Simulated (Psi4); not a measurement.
**GeH4O2 (SMILES [OH][GeH2][OH]), step by step**

Wanted: a structure relaxation (singlet GeH4O2, CAM-B3LYP/def2-SVPD), then the energy (doublet [GeH4O2]+, UCAM-B3LYP/def2-SVPD), then a geometry optimisation (doublet [GeH4O2]+, UCAM-B3LYP/def2-SVPD), then a single-point energy (doublet [GeH4O2]−, UCAM-B3LYP/def2-SVPD), then a geometry optimisation (doublet [GeH4O2]−, UCAM-B3LYP/def2-SVPD) of GeH4O2. 

The results are computed with Psi4 1.11.

## (1) The system as given

GeH4O2: 7 atoms, total charge 0, spin state singlet. As SMILES, `[OH][GeH2][OH]`. Geometry: relaxed at PBE0-D4/def2-TZVP. This is one conformer, not always the lowest. The run starts from this shape.

Bond lengths: O1–Ge2 1.776 Å, Ge2–O3 1.773 Å, O1–H4 0.959 Å, Ge2–H5 1.543 Å, Ge2–H6 1.525 Å, O3–H7 0.959 Å. Angles: O1–Ge2–O3 110.8°, O1–Ge2–H5 108.6°, O1–Ge2–H6 106.6°, O3–Ge2–H5 109.7°, O3–Ge2–H6 104.9°, Ge2–O1–H4 113.3°, Ge2–O3–H7 113.6°, H5–Ge2–H6 116.1°.

## (2) A geometry optimisation at CAM-B3LYP/def2-SVPD (density fitting) (run 1)

Input file calc.py:

```python
import psi4

psi4.set_memory(1600000000)
psi4.set_num_threads(1)
psi4.core.set_output_file('output.dat', False)

molecule = psi4.geometry("""
0 1
O     -1.491300    -0.416000    -0.173900
Ge     0.023500     0.377000     0.305300
O      1.347400    -0.798900     0.400600
H     -1.634900    -0.418700    -1.122100
H      0.363400     1.460500    -0.739100
H     -0.172500     0.863100     1.737300
H      1.625600    -1.135200    -0.453800
symmetry c1
""")

options = {'reference': 'rks'}
psi4.set_options(options)

e_tot, wfn = psi4.optimize("cam-b3lyp/def2-SVPD", return_wfn=True)
print(f'total energy {e_tot:.8f} hartree = {e_tot * 27.211386:.5f} eV')
print(molecule.to_string(dtype='xyz', units='Angstrom'))
for k, v in sorted(psi4.core.scalar_variables().items()):
    print(f'{k:45s} {v:18.10f}')
```

Launch:

```
$ python calc.py
```

output.dat:

```text
[...]
  Running in c1 symmetry.
[...]
  Nuclear repulsion =  219.679499594560724
[...]
  Multiplicity = 1
[...]
  Nalpha       = 26
  Nbeta        = 26
[...]
    Number of basis functions: 116
[...]
   @DF-RKS iter   1: -2228.24553135207589   -2.30923e+00   2.11564e-02 ADIIS/DIIS
[...]
   @DF-RKS iter   7: -2229.60638183467199   -1.81899e-12   5.92440e-09 DIIS
[...]
    Orbital Energies [Eh]
    ---------------------
    Doubly Occupied:
       1A   -398.809355     2A    -49.864710     3A    -44.401359
       4A    -44.401260     5A    -44.400822     6A    -19.217504
       7A    -19.216141     8A     -6.327003     9A     -4.503516
      10A     -4.502710    11A     -4.500607    12A     -1.332706
      13A     -1.329293    14A     -1.324880    15A     -1.323302
      16A     -1.323081    17A     -1.064657    18A     -1.044369
      19A     -0.664281    20A     -0.567232    21A     -0.525193
      22A     -0.458008    23A     -0.424195    24A     -0.416681
      25A     -0.383720    26A     -0.377820
[...]
  @DF-RKS Final Energy: -2229.60638183467199
   => Energetics <=
    Nuclear Repulsion Energy =            218.8634342435593680
    One-Electron Energy =               -3539.5078728186326771
    Two-Electron Energy =                1166.5170804288113686
    DFT Exchange-Correlation Energy =     -75.4790236884102512
    Empirical Dispersion Energy =           0.0000000000000000
    VV10 Nonlocal Energy =                  0.0000000000000000
    Total Energy =                      -2229.6063818346719927
[...]
 Multipole Moments:
 ------------------------------------------------------------------------------------
     Multipole            Electronic (a.u.)      Nuclear  (a.u.)        Total (a.u.)
 ------------------------------------------------------------------------------------
 L = 1.  Multiply by 2.5417464519 to convert [e a0] to [Debye]
 Dipole X            :          0.2234940           -0.0844572            0.1390368
 Dipole Y            :          2.8971909           -2.4502301            0.4469608
 Dipole Z            :          1.1686089           -2.0802637           -0.9116548
 Magnitude           :                                                    1.0248023
[...]
  -Total Gradient:
     Atom            X                  Y                   Z
    ------   -----------------  -----------------  -----------------
       1        0.000066135676    -0.000113768408     0.000028250845
       2        0.000010186838     0.000066400897     0.000041301835
       3       -0.000046935188    -0.000006784832     0.000061719607
       4       -0.000038675203     0.000060677801     0.000077595529
       5        0.000003109520    -0.000032230823     0.000001186327
       6        0.000014443409     0.000022127511     0.000032464197
       7       -0.000003416677    -0.000011682865     0.000083115278
[...]
    Final optimized geometry and variables:
    Molecular point group: c1
    Full point group: C1
    Geometry (in Angstrom), charge = 0, multiplicity = 1:
    O           -1.492136616620    -0.498094395741    -0.411685937435
    GE           0.027623717855     0.295433779907     0.074020819524
    O            1.352699473740    -0.889168218556     0.162696453088
    H           -1.677889492483    -0.530250364546    -1.354564854868
    H            0.370020738132     1.376375796813    -0.961828441590
    H           -0.171480627631     0.756544934794     1.508448253563
    H            1.666194748138    -1.255056348485    -0.669633472341
[...]
```

Standard output:

```text
Some dependencies such as QCElemental have not yet finished migration to pydantic v2. If issues are encountered please downgrade pydantic or upgrade QCElemental as appropriate
Optimizer: Optimization complete!
total energy -2229.60638183 hartree = -60670.67988 eV
7
0 1 GeH4O2
O                    -1.492136616620    -0.498094395741    -0.411685937435
Ge                    0.027623717855     0.295433779907     0.074020819524
O                     1.352699473740    -0.889168218556     0.162696453088
H                    -1.677889492483    -0.530250364546    -1.354564854868
H                     0.370020738132     1.376375796813    -0.961828441590
H                    -0.171480627631     0.756544934794     1.508448253563
H                     1.666194748138    -1.255056348485    -0.669633472341

CURRENT ENERGY                                  -2229.6063818347
CURRENT REFERENCE ENERGY                        -2229.6063818347
DD SOLVATION ENERGY                                 0.0000000000
DFT FUNCTIONAL TOTAL ENERGY                     -2229.6063818347
DFT TOTAL ENERGY                                -2229.6063818347
DFT VV10 ENERGY                                     0.0000000000
DFT XC ENERGY                                     -75.4790236884
GRID ELECTRONS ALPHA                               25.9999825950
GRID ELECTRONS BETA                                25.9999825950
GRID ELECTRONS TOTAL                               51.9999651900
NUCLEAR REPULSION ENERGY                          218.8634342436
ONE-ELECTRON ENERGY                             -3539.5078728186
OPTIMIZATION ITERATIONS                             5.0000000000
PCM POLARIZATION ENERGY                             0.0000000000
PE ENERGY                                           0.0000000000
SCF ITERATION ENERGY                            -2229.6063818347
SCF ITERATIONS                                      7.0000000000
SCF TOTAL ENERGY                                -2229.6063818347
TWO-ELECTRON ENERGY                              1166.5170804288
XC GRID RADIAL POINTS                              75.0000000000
XC GRID SPHERICAL POINTS                          302.0000000000
XC GRID TOTAL POINTS                           153199.0000000000
```

It took 33 s on 1 thread of Intel Xeon 6975P-C (Granite Rapids), shared host; peak memory 0.89 GiB.

Steps, from the record of the run:

| step | energy from the first frame kept (eV) | largest force (eV/Å) |
| --- | --- | --- |
| 0 | 0.0000 | 0.5011 |
| 1 | -0.0096 | 0.0983 |
| 2 | -0.0108 | 0.0514 |
| 3 | -0.0111 | 0.0097 |
| 4 | -0.0111 | 0.0069 |

After the run. Bond lengths: O1–Ge2 1.782 Å, Ge2–O3 1.780 Å, O1–H4 0.962 Å, Ge2–H5 1.536 Å, Ge2–H6 1.520 Å, O3–H7 0.962 Å. Angles: O1–Ge2–O3 110.6°, O1–Ge2–H5 108.6°, O1–Ge2–H6 106.3°, O3–Ge2–H5 109.6°, O3–Ge2–H6 104.6°, Ge2–O1–H4 116.5°, Ge2–O3–H7 116.9°, H5–Ge2–H6 116.9°.

## (3) The doublet cation: the energy at UCAM-B3LYP/def2-SVPD (density fitting) (run 2)

Input file input.inp:

```
memory 1600 mb

molecule {
  1 2
  O     -1.495607    -0.414307    -0.178728
  Ge     0.024154     0.379221     0.306979
  O      1.349229    -0.805381     0.395655
  H     -1.681359    -0.446463    -1.121607
  H      0.366551     1.460163    -0.728870
  H     -0.174951     0.840332     1.741406
  H      1.662725    -1.171269    -0.436675
  symmetry c1
}

set {
  basis def2-SVPD
  reference uks
}

E, wfn = energy('cam-b3lyp', return_wfn=True)
```

Launch:

```
$ psi4 -i input.inp -o input.out -n 1
```

input.out:

```text
[...]
  Running in c1 symmetry.
[...]
  Nuclear repulsion =  218.863438127383887
[...]
  Multiplicity = 2
[...]
  Nalpha       = 26
  Nbeta        = 25
[...]
    Number of basis functions: 116
[...]
   @DF-UKS iter   1: -2227.98071190854125   -2.06801e+00   2.05538e-02 ADIIS/DIIS
[...]
   @DF-UKS iter  26: -2229.18777376276557   -1.15879e-08   6.88475e-07 DIIS
[...]
   @S^2 Observed:                7.652624839E-01
[...]
    Orbital Energies [Eh]
    ---------------------
    Alpha Occupied:
       1A   -399.064738     2A    -50.120809     3A    -44.657794
       4A    -44.657355     5A    -44.656348     6A    -19.558633
       7A    -19.485428     8A     -6.582230     9A     -4.759663
      10A     -4.758192    11A     -4.754347    12A     -1.590203
      13A     -1.585394    14A     -1.579494    15A     -1.577994
      16A     -1.577509    17A     -1.381052    18A     -1.312390
      19A     -0.934102    20A     -0.844187    21A     -0.797040
      22A     -0.751357    23A     -0.728381    24A     -0.690419
      25A     -0.654285    26A     -0.644054
    Alpha Virtual:
[...]
  @DF-UKS Final Energy: -2229.18777376276557
   => Energetics <=
    Nuclear Repulsion Energy =            218.8634381273838869
    One-Electron Energy =               -3525.7843849757291537
    Two-Electron Energy =                1152.9886876546718213
    DFT Exchange-Correlation Energy =     -75.2555145690919289
    Empirical Dispersion Energy =           0.0000000000000000
    VV10 Nonlocal Energy =                  0.0000000000000000
    Total Energy =                      -2229.1877737627655733
[...]
 Multipole Moments:
 ------------------------------------------------------------------------------------
     Multipole            Electronic (a.u.)      Nuclear  (a.u.)        Total (a.u.)
 ------------------------------------------------------------------------------------
 L = 1.  Multiply by 2.5417464519 to convert [e a0] to [Debye]
 Dipole X            :          0.6669185           -0.0844588            0.5824596
 Dipole Y            :          2.5711046           -2.4502299            0.1208748
 Dipole Z            :          0.9057217           -2.0802638           -1.1745421
 Magnitude           :                                                    1.3165937
[...]
```

Run time: 19 s. Hardware: 1 thread of Intel Xeon 6975P-C (Granite Rapids), shared host; peak memory 0.82 GiB.

[end of part 1 of 2]
